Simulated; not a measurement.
**Monolayer of MoSe2, 3 atoms, biaxial strain -2.0 %**

Wanted: energy and frontier levels of the defect-free cell (PBEsol, HSE06 and r²SCAN).

Program: an electronic-structure code, PAW, plane waves. These are calculated values, not measurements.

### Step 1. Starting point

3 atoms (1 Mo, 2 Se); a = 3.202 Å, b = 3.202 Å, c = 18.000 Å, α = 90.00°, β = 90.00°, γ = 120.00°.

Steps to follow: (2) PBEsol relaxation at a 9×9×1 mesh, on 7 threads of Arm Neoverse-V2; (3) HSE06 single point at a 6×6×1 mesh, on 7 threads of Arm Neoverse-V2; (4) r²SCAN single point at a 6×6×1 mesh, on 7 threads of Arm Neoverse-V2.

Structure file:

```
Mo Se
1.0
     3.20215    0.00000    0.00000
    -1.60107    2.77314    0.00000
     0.00000    0.00000   18.00000
Mo Se
1 2
Direct
  0.33333 0.66667 0.50000
  0.66667 0.33333 0.59240
  0.66667 0.33333 0.40760
```

### Step 2. Relaxation of the positions (PBEsol)

Input file in.yaml:

```yaml
crystal:
  lattice:
    - [3.202149, 0.000000, 0.000000]
    - [-1.601074, 2.773142, 0.000000]
    - [0.000000, 0.000000, 18.000000]
  atoms:
    - { symbol: Mo, position: [0.333333, 0.666667, 0.500000] }
    - { symbol: Se, position: [0.666667, 0.333333, 0.592395] }
    - { symbol: Se, position: [0.666667, 0.333333, 0.407605] }
kpoints:
  mp_grid: { grid: [9, 9, 1] }
hamiltonian:
  xc: pbesol
scf:
  occupations: { method: fermi_dirac, width: 0.01 }
relax:
  f_tol: 0.03
  max_steps: 80
  escape_saddle: false
  adjacent_minimum: "off"
output:
  forces: true
  eigenvalues: true
  populations: true
```

Command:

```console
$ dft run in.yaml --threads 7 --pin off --max-ram 13300MiB --runs-dir r --events-out ev --progress --plain
```

The log of the run:

```text
Pseudopotentials: kind: paw
Functional definition: PBEsol
  exchange = pbesol_x
  correlation = pbesol_c
Crystal: 3 atoms, lattice volume = 159.840 Å³
Basis set: ecut = 420 eV, 3157 PW (Γ), exchange–correlation on 48×48×250 points (8 copies of the dense FFT grid, shifted against one another)
Bands: 28, of which v1, the nominal top of the filled ones, is band 23 counted from 1 (22 counted from 0)
Symmetry: 12 space group operations
Space group: P-6m2 (ITA 187), of the structure as read, at distance tolerance 5.4e-5 Å
k-points: 12 of 81 (time reversal used)
Non-local potential: Mo, projectors of the file, l = 0: 3, l = 1: 2, l = 2: 2, l = 3: 1
Non-local potential: Se, projectors of the file, l = 0: 2, l = 1: 2, l = 2: 3, l = 3: 1
PAW form: soft (Blöchl's): semilocal exchange-correlation on the pseudo side does not see the compensation charge
PAW frozen core: Mo, regenerated for the run's functional, and the local potential with it (the file was generated under x = pbe(κ = 0.804, μ = 0.2195149727645171), c = pbe(β = 0.06672455060314922))
PAW frozen core: Se, regenerated for the run's functional, and the local potential with it (the file was generated under x = pbe(κ = 0.804, μ = 0.2195149727645171), c = pbe(β = 0.06672455060314922))
PAW one-centre angular grid: Mo, 590 points (default); XC on 64 Gauss nodes
PAW one-centre angular grid: Se, 590 points (default); XC on 64 Gauss nodes
Initial density: superposition of atomic densities (neutral atoms: chi_scale 0, normalization atom), corrected by the library's trained network
Initial wavefunctions: pseudopotential atomic-orbital guess
Functional: x = pbesol(κ = 0.804, μ = 0.12345679012345678), c = pbesol(β = 0.046)
SCF iter   1: F=—  HF=-15747.947775 eV  |F-HF|=—  |Δ(HF+E_count)|=         —  Δρ=3.62e-3  dr2=9.16e-3  ethr=1.77e-3  ⟨swp⟩=9.8  Hψ=1730  notcnv=0
preconditioner: auto → none  [insulator: Δε(μ)=1.687 eV  Ē_g=8.734 eV  σ=0.010 eV  W_gap=1.00  n_scr=12 (ndim 8)  ℏωp=12.5 eV  f_vac=0.627  D(μ)=0.00/eV (n_scr^D=0)  ε∞_Penn≈3.0]
SCF iter   2: F=—  HF=-15747.947781 eV  |F-HF|=—  |Δ(HF+E_count)|=   6.83e-6  Δρ=1.71e-3  dr2=1.38e-3  ethr=1.99e-5  ⟨swp⟩=3.8  Hψ=896  notcnv=0  defer=12
SCF iter   3: F=—  HF=-15747.949629 eV  |F-HF|=—  |Δ(HF+E_count)|=   1.85e-3  Δρ=8.46e-4  dr2=3.07e-3  ethr=3.00e-6  ⟨swp⟩=2.0  Hψ=468  notcnv=0  defer=12
SCF iter   4: F=—  HF=-15747.949603 eV  |F-HF|=—  |Δ(HF+E_count)|=   2.60e-5  Δρ=7.22e-4  dr2=2.02e-3  ethr=3.00e-6  ⟨swp⟩=2.2  Hψ=460  notcnv=0  defer=12
SCF iter   5: F=—  HF=-15747.949484 eV  |F-HF|=—  |Δ(HF+E_count)|=   1.19e-4  Δρ=3.06e-4  dr2=3.41e-4  ethr=3.00e-6  ⟨swp⟩=2.0  Hψ=386  notcnv=0  defer=12
SCF iter   6: F=-15747.949488 eV  HF=-15747.949495 eV  |F-HF|=6.54e-6  |Δ(HF+E_count)|=   1.06e-5  Δρ=7.17e-5  dr2=1.38e-5  ethr=4.89e-8  ⟨swp⟩=10.6  Hψ=1673  notcnv=0
SCF 1 converged in 6 iterations: F = -15747.949488 eV  dr2 = 1.38e-5
relax step   1: F+E_penalty+E_count = -15747.94948846 eV  Δ(F+E_penalty+E_count) = +0.000e0 eV  max|allowed force component| = 4.335e-1 eV/Å  Δτ_max = 0.0000 Å  (6 SCF iters, dr2 threshold 2.25e-5 eV, accepted)
Initial density: handed on by an earlier stage of this run
Initial wavefunctions: those handed on with the density
iter 1 solved again at ethr=3.83e-5 eV; its pass at ethr=3.10e-3 eV (dr2=1.76e-2 eV) is discarded
SCF iter   1: F=—  HF=-15747.955242 eV  |F-HF|=—  |Δ(HF+E_count)|=         —  Δρ=2.39e-3  dr2=1.63e-2  ethr=3.83e-5  ⟨swp⟩=2.1  Hψ=1267  notcnv=0  defer=12
preconditioner: auto → none  [insulator: Δε(μ)=1.498 eV  Ē_g=8.577 eV  σ=0.010 eV  W_gap=1.00  n_scr=12 (ndim 8)  ℏωp=12.5 eV  f_vac=0.624  D(μ)=0.00/eV (n_scr^D=0)  ε∞_Penn≈3.1]
SCF iter   2: F=—  HF=-15747.965240 eV  |F-HF|=—  |Δ(HF+E_count)|=   1.00e-2  Δρ=4.32e-3  dr2=1.05e-1  ethr=3.53e-5  ⟨swp⟩=3.0  Hψ=558  notcnv=0  defer=12  recentre
SCF iter   3: F=—  HF=-15747.953244 eV  |F-HF|=—  |Δ(HF+E_count)|=   1.20e-2  Δρ=1.28e-3  dr2=3.88e-3  ethr=3.53e-5  ⟨swp⟩=3.0  Hψ=508  notcnv=0  defer=12
SCF iter   4: F=—  HF=-15747.952576 eV  |F-HF|=—  |Δ(HF+E_count)|=   6.68e-4  Δρ=2.54e-4  dr2=3.91e-5  ethr=8.43e-6  ⟨swp⟩=2.0  Hψ=468  notcnv=0  defer=12
SCF iter   5: F=-15747.952584 eV  HF=-15747.952583 eV  |F-HF|=6.45e-7  |Δ(HF+E_count)|=   7.68e-6  Δρ=6.55e-5  dr2=3.12e-6  ethr=2.55e-8  ⟨swp⟩=12.8  Hψ=1743  notcnv=0
SCF 2 converged in 5 iterations: F = -15747.952584 eV  dr2 = 3.12e-6
relax step   2: F+E_penalty+E_count = -15747.95258405 eV  Δ(F+E_penalty+E_count) = -3.096e-3 eV  max|allowed force component| = 3.488e-1 eV/Å  Δτ_max = 0.0453 Å  (5 SCF iters, dr2 threshold 1.17e-5 eV, accepted)
SCF iter   1: F=—  HF=-15747.960673 eV  |F-HF|=—  |Δ(HF+E_count)|=         —  Δρ=1.07e-3  dr2=3.14e-3  ethr=7.89e-5  ⟨swp⟩=3.2  Hψ=707  notcnv=0  defer=12
preconditioner: auto → none  [insulator: Δε(μ)=1.585 eV  Ē_g=8.631 eV  σ=0.010 eV  W_gap=1.00  n_scr=12 (ndim 8)  ℏωp=12.5 eV  f_vac=0.627  D(μ)=0.00/eV (n_scr^D=0)  ε∞_Penn≈3.1]
SCF iter   2: F=—  HF=-15747.962123 eV  |F-HF|=—  |Δ(HF+E_count)|=   1.45e-3  Δρ=1.79e-3  dr2=1.77e-2  ethr=6.83e-6  ⟨swp⟩=3.0  Hψ=666  notcnv=0  defer=12
SCF iter   3: F=—  HF=-15747.960032 eV  |F-HF|=—  |Δ(HF+E_count)|=   2.09e-3  Δρ=4.03e-4  dr2=7.77e-4  ethr=6.83e-6  ⟨swp⟩=3.1  Hψ=524  notcnv=0  defer=12
SCF iter   4: F=—  HF=-15747.959939 eV  |F-HF|=—  |Δ(HF+E_count)|=   9.32e-5  Δρ=1.03e-4  dr2=1.03e-5  ethr=1.69e-6  ⟨swp⟩=2.0  Hψ=404  notcnv=0  defer=12
SCF iter   5: F=-15747.959937 eV  HF=-15747.959938 eV  |F-HF|=5.34e-7  |Δ(HF+E_count)|=   1.01e-6  Δρ=3.18e-5  dr2=1.40e-6  ethr=1.65e-8  ⟨swp⟩=12.4  Hψ=1565  notcnv=0
SCF 3 converged in 5 iterations: F = -15747.959937 eV  dr2 = 1.40e-6
relax step   3: F+E_penalty+E_count = -15747.95993742 eV  Δ(F+E_penalty+E_count) = -7.353e-3 eV  max|allowed force component| = 8.602e-3 eV/Å  Δτ_max = 0.0214 Å  (5 SCF iters, dr2 threshold 7.60e-6 eV, accepted)
iter 1 solved again at ethr=3.04e-9 eV; its pass at ethr=3.10e-3 eV (dr2=1.40e-6 eV) is discarded
SCF iter   1: F=—  HF=-15747.959943 eV  |F-HF|=—  |Δ(HF+E_count)|=         —  Δρ=3.18e-5  dr2=1.39e-6  ethr=3.04e-9  ⟨swp⟩=1.0  Hψ=960  notcnv=0
preconditioner: auto → none  [insulator: Δε(μ)=1.582 eV  Ē_g=8.636 eV  σ=0.010 eV  W_gap=1.00  n_scr=12 (ndim 8)  ℏωp=12.5 eV  f_vac=0.626  D(μ)=0.00/eV (n_scr^D=0)  ε∞_Penn≈3.1]
SCF iter   2: F=—  HF=-15747.959939 eV  |F-HF|=—  |Δ(HF+E_count)|=   4.41e-6  Δρ=3.33e-5  dr2=5.96e-6  ethr=3.03e-9  ⟨swp⟩=2.0  Hψ=408  notcnv=0
SCF iter   3: F=—  HF=-15747.959938 eV  |F-HF|=—  |Δ(HF+E_count)|=   5.15e-7  Δρ=2.02e-5  dr2=1.57e-6  ethr=3.03e-9  ⟨swp⟩=2.0  Hψ=427  notcnv=0
SCF iter   4: F=—  HF=-15747.959938 eV  |F-HF|=—  |Δ(HF+E_count)|=   1.14e-7  Δρ=6.81e-6  dr2=1.53e-7  ethr=3.03e-9  ⟨swp⟩=1.7  Hψ=332  notcnv=0
SCF iter   5: F=-15747.959938 eV  HF=-15747.959938 eV  |F-HF|=2.54e-9  |Δ(HF+E_count)|=   3.43e-9  Δρ=1.21e-6  dr2=3.78e-9  ethr=2.17e-10  ⟨swp⟩=6.4  Hψ=1221  notcnv=0
SCF 4 converged in 5 iterations: F = -15747.959938 eV  dr2 = 3.78e-9
relax step   4: F+E_penalty+E_count = -15747.95993812 eV  Δ(F+E_penalty+E_count) = -6.986e-7 eV  max|allowed force component| = 8.493e-3 eV/Å  Δτ_max = 0.0000 Å  (5 SCF iters, accepted)
SCF converged after 5 iterations
Free energy (F): -15747.959938 eV
Harris-Foulkes:  -15747.959938 eV  (|F-HF|=2.54e-9)
Internal energy: -15747.959938 eV  (E = F + TS)
E sigma→0 (E₀):  -15747.959938 eV
Fermi energy:    2.033535 eV
--- Per-component energies (eV) ---
  E_band       = -1312.021465
  E_kinetic    = 682.270939
  E_local      = -38187.549454  (includes V_loc(G=0)·N_el)
  E_nonlocal   = -1039.933311
  E_hartree    = 18685.152709
  E_xc         = -391.020944
  E_vxc        = -427.187661  (∫ρ·V_xc dr)
  E_paw        = -6879.785107  (= ΣΔE_a)
  E_vpaw       = 290.079821  (= ΣTr[D̂ρ^β])
  E_aug_tail   = -0.001175  (compensation charges beyond the density's cutoff)
  E_ewald      = 11380.680205
  E_core_change = 2.226200  (= ΣΔE_core)
  E_smearing   = -0.000000  (= −TS)
  E_closure    = 0.000000  (closes the sum)
  Σ components = -15747.959938   (vs F -15747.959938, Δ=0.00e0)
--- Forces (eV/Å), atoms counted from 1 ---
  atom   1  Mo     0.00000000     0.00000000     0.00000000
  atom   2  Se     0.00000000    -0.00000000     0.00849278
  atom   3  Se     0.00000000    -0.00000000    -0.00849278
  max |Σ_I F_I| component: 3.01e-17 eV/Å
--- Band table (eV; the first three rows and the last of 12) ---
  k-point 0: bands = ["-59.3932", "-46.1839", "-46.1839", "-46.1835", "-46.1835", "-46.1421", "-46.1421", "-46.1412", "-46.1412", "-46.1266", "-46.1248", "-33.6476", "-33.3490", "-33.3490", "-13.3346", "-12.3162", "-4.4897", "-0.9518", "-0.7749", "-0.7749", "0.2891", "0.2891", "0.6440", "4.4239", "4.4239", "4.6463", "4.6463", "5.9443"]
  k-point 1: bands = ["-59.3892", "-46.1837", "-46.1836", "-46.1831", "-46.1828", "-46.1422", "-46.1422", "-46.1416", "-46.1413", "-46.1263", "-46.1244", "-33.6383", "-33.3913", "-33.3585", "-13.1435", "-12.2072", "-4.2599", "-1.3243", "-1.2369", "-0.5822", "-0.0067", "0.3336", "0.6307", "3.8447", "3.9449", "4.3655", "4.6723", "6.2613"]
  k-point 2: bands = ["-59.3789", "-46.1837", "-46.1835", "-46.1813", "-46.1810", "-46.1425", "-46.1425", "-46.1425", "-46.1414", "-46.1254", "-46.1235", "-33.6147", "-33.4972", "-33.3826", "-12.6137", "-11.9058", "-3.7392", "-2.2279", "-2.1130", "-0.6114", "-0.0943", "-0.0797", "0.3754", "3.0510", "3.8269", "3.8427", "5.1077", "6.9280"]
  k-point 11: bands = ["-59.3542", "-46.1810", "-46.1800", "-46.1798", "-46.1797", "-46.1444", "-46.1437", "-46.1429", "-46.1419", "-46.1235", "-46.1212", "-33.6145", "-33.5735", "-33.5577", "-10.9313", "-10.9026", "-4.1373", "-3.5910", "-3.0055", "-2.1898", "-1.9625", "-1.0843", "1.2518", "3.0610", "3.6720", "4.5751", "6.0669", "8.0580"]
--- Relaxed structure (4 steps of the walk, 4 accepted, 0 SCFs on fresh bases) ---
  F+E_penalty+E_count = -15747.95993812 eV   max|allowed force component| = 8.493e-3 eV/Å
  atoms:
    - { symbol: Mo, position: [0.3333333333333333, 0.6666666666666665, 0.49999999999999983] }
    - { symbol: Se, position: [0.6666666666666667, 0.3333333333333333, 0.5937238541525047] }
    - { symbol: Se, position: [0.6666666666666667, 0.3333333333333333, 0.40627614584749494] }
--- Löwdin populations: 3 sites ---
  site symbol       q [e]
     0     Mo     13.7985
     1     Se     16.0113
     2     Se     16.0113
  spilling = 0.003889 (of n_electrons = 46.000000)
```

It took 4.7 s on 7 threads of Arm Neoverse-V2, shared host; peak memory 0.7 GiB.

Recorded steps of the relaxation:

```
accepted step  energy change (eV)  largest force component (eV/Å)  SCF cycles
            1               0.000                           0.433           6
            2              -0.003                           0.349           5
            3              -0.010                           0.009           5
            4              -0.010                           0.009           5
```

Spacing of the frontier levels at a 9×9×1 mesh: 1.58 eV (1.252 to 2.833 eV).

The top filled level lies 5.27 eV and the lowest empty level 3.69 eV below the vacuum level.

### Step 3. Single point with HSE06

Input file in.yaml:

```yaml
crystal:
  lattice:
    - [3.202149, 0.000000, 0.000000]
    - [-1.601074, 2.773142, 0.000000]
    - [0.000000, 0.000000, 18.000000]
  atoms:
    - { symbol: Mo, position: [0.333333, 0.666667, 0.500000] }
    - { symbol: Se, position: [0.666667, 0.333333, 0.593724] }
    - { symbol: Se, position: [0.666667, 0.333333, 0.406276] }
kpoints:
  mp_grid: { grid: [6, 6, 1] }
hamiltonian:
  xc: hse06
scf:
  occupations: { method: fermi_dirac, width: 0.01 }
output:
  forces: true
  eigenvalues: true
  populations: true
  eigenstates: { kpoints: [[0, 0, 0]], e_range: [-4.0, 4.0], localisation: true }
```

Command:

```console
$ dft run in.yaml --threads 7 --pin off --max-ram 13300MiB --runs-dir r --events-out ev --progress --plain
```

The log of this run was not kept. Its report gave:

```csv
item,value
plane waves,3157
k points,7
bands,28
electrons,46
SCF iterations,20
outer exchange loops,3
free energy (eV),-15901.1151
E at zero smearing (eV),-15901.1151
Fermi energy (eV),1.967
largest force (eV/Å),0.171 on atom 2
```

It took 18 s on 7 threads of Arm Neoverse-V2, shared host; peak memory 2 GiB.

Top filled level 0.942 eV, lowest empty level 3.004 eV: 2.06 eV apart at a 6×6×1 mesh.

On these atoms HSE06 leaves forces up to 0.17 eV/Å (on Se2), as they were relaxed at another level of theory (and may have been on other k points).

Planar mean of the electrostatic potential energy along c, from the vacuum level:

z (Å), v (eV) and a bar:
```
     0.00       0.00 ##############################
     0.29       0.00 ##############################
     0.58       0.00 ##############################
     0.86       0.00 ##############################
     1.15       0.00 ##############################
     1.58       0.00 ##############################
     1.87       0.00 ##############################
     2.16       0.00 ##############################
     2.45       0.00 ##############################
     2.74       0.00 ##############################
     3.02       0.00 ##############################
     3.31       0.00 ##############################
     3.60       0.00 ##############################
     3.89       0.00 ##############################
     4.18       0.00 ##############################
     4.61      -0.02 ##############################
     4.90      -0.04 ##############################
     5.18      -0.09 ##############################
     5.47      -0.22 ##############################
     5.76      -0.53 #############################
     6.05      -1.28 ############################
     6.34      -3.17 ##########################
     6.62      -7.10 #####################
     6.91      -9.48 ##################
     7.20     -10.29 #################
     7.63     -10.69 ################
     7.92     -10.82 ################
     8.21     -11.60 ###############
     8.50     -16.57 #########
     8.78     -21.94 ##
     9.07     -23.23 
     9.36     -19.57 #####
     9.65     -13.60 ############
     9.94     -10.89 ################
    10.22     -10.80 ################
    10.66     -10.46 ################
    10.94      -9.99 #################
    11.23      -8.60 ###################
    11.52      -5.06 #######################
    11.81      -1.98 ###########################
    12.10      -0.82 #############################
    12.38      -0.34 ##############################
    12.67      -0.14 ##############################
    12.96      -0.06 ##############################
    13.25      -0.03 ##############################
    13.68      -0.01 ##############################
    13.97       0.00 ##############################
    14.26       0.00 ##############################
    14.54       0.00 ##############################
    14.83       0.00 ##############################
    15.12       0.00 ##############################
    15.41       0.00 ##############################
    15.70       0.00 ##############################
    15.98       0.00 ##############################
    16.27       0.00 ##############################
    16.70       0.00 ##############################
    16.99       0.00 ##############################
    17.28       0.00 ##############################
    17.57       0.00 ##############################
    17.86       0.00 ##############################
```

The top filled level lies 5.61 eV and the lowest empty level 3.55 eV below the vacuum level.

### Step 4. Single point with r²SCAN

Changes to in.yaml since step 3:

```diff
@@ -12,3 +12,3 @@
 hamiltonian:
-  xc: hse06
+  xc: r2scan
 scf:
```

Command:

```console
$ dft run in.yaml --threads 7 --pin off --max-ram 13300MiB --runs-dir r --events-out ev --progress --plain
```

The log of this run was not kept. Its report gave:

```csv
item,value
plane waves,4031
k points,7
bands,28
electrons,46
SCF iterations,8
free energy (eV),-15925.9334
E at zero smearing (eV),-15925.9334
Fermi energy (eV),1.968
largest force (eV/Å),0.136 on atom 2
```

It took 2.3 s on 7 threads of Arm Neoverse-V2, shared host; peak memory 0.89 GiB.

At a 6×6×1 mesh the filled levels end at 1.140 eV and the empty ones begin at 2.808 eV, a spacing of 1.67 eV.

On these atoms r²SCAN leaves forces up to 0.14 eV/Å (on Se2), as they were relaxed at another level of theory (and may have been on other k points).

The top filled level lies 5.41 eV and the lowest empty level 3.74 eV below the vacuum level.

### Step 5. What came out

```
             level                   time  k points  top filled to lowest empty (eV)  top filled below vacuum (eV)  energy (eV/atom)
PBEsol, relaxation  4.7 s (7 CPU threads)     9×9×1                             1.58                          5.27        -5249.3200
             HSE06   18 s (7 CPU threads)     6×6×1                             2.06                          5.61        -5300.3717
            r²SCAN  2.3 s (7 CPU threads)     6×6×1                             1.67                          5.41        -5308.6445
```

```
     quantity                             value
   relaxation  4 recorded steps, 0.01 eV gained
largest shift     0.02 Å (Se2 and others alike)
```

**What this shows.** Relaxation gains 0.01 eV, with shifts up to 0.02 Å (Se2 and others alike). At the same k points, r²SCAN gives a spacing 0.39 eV smaller than the 2.06 eV of HSE06. The relaxation ran on other k points, so part of any difference from the later rows can come from the mesh. The HSE06 single point took about 8 times as long as the r²SCAN one on the same kind of device. Spin–orbit coupling is left out, which matters for the band edges of the heavier elements here.
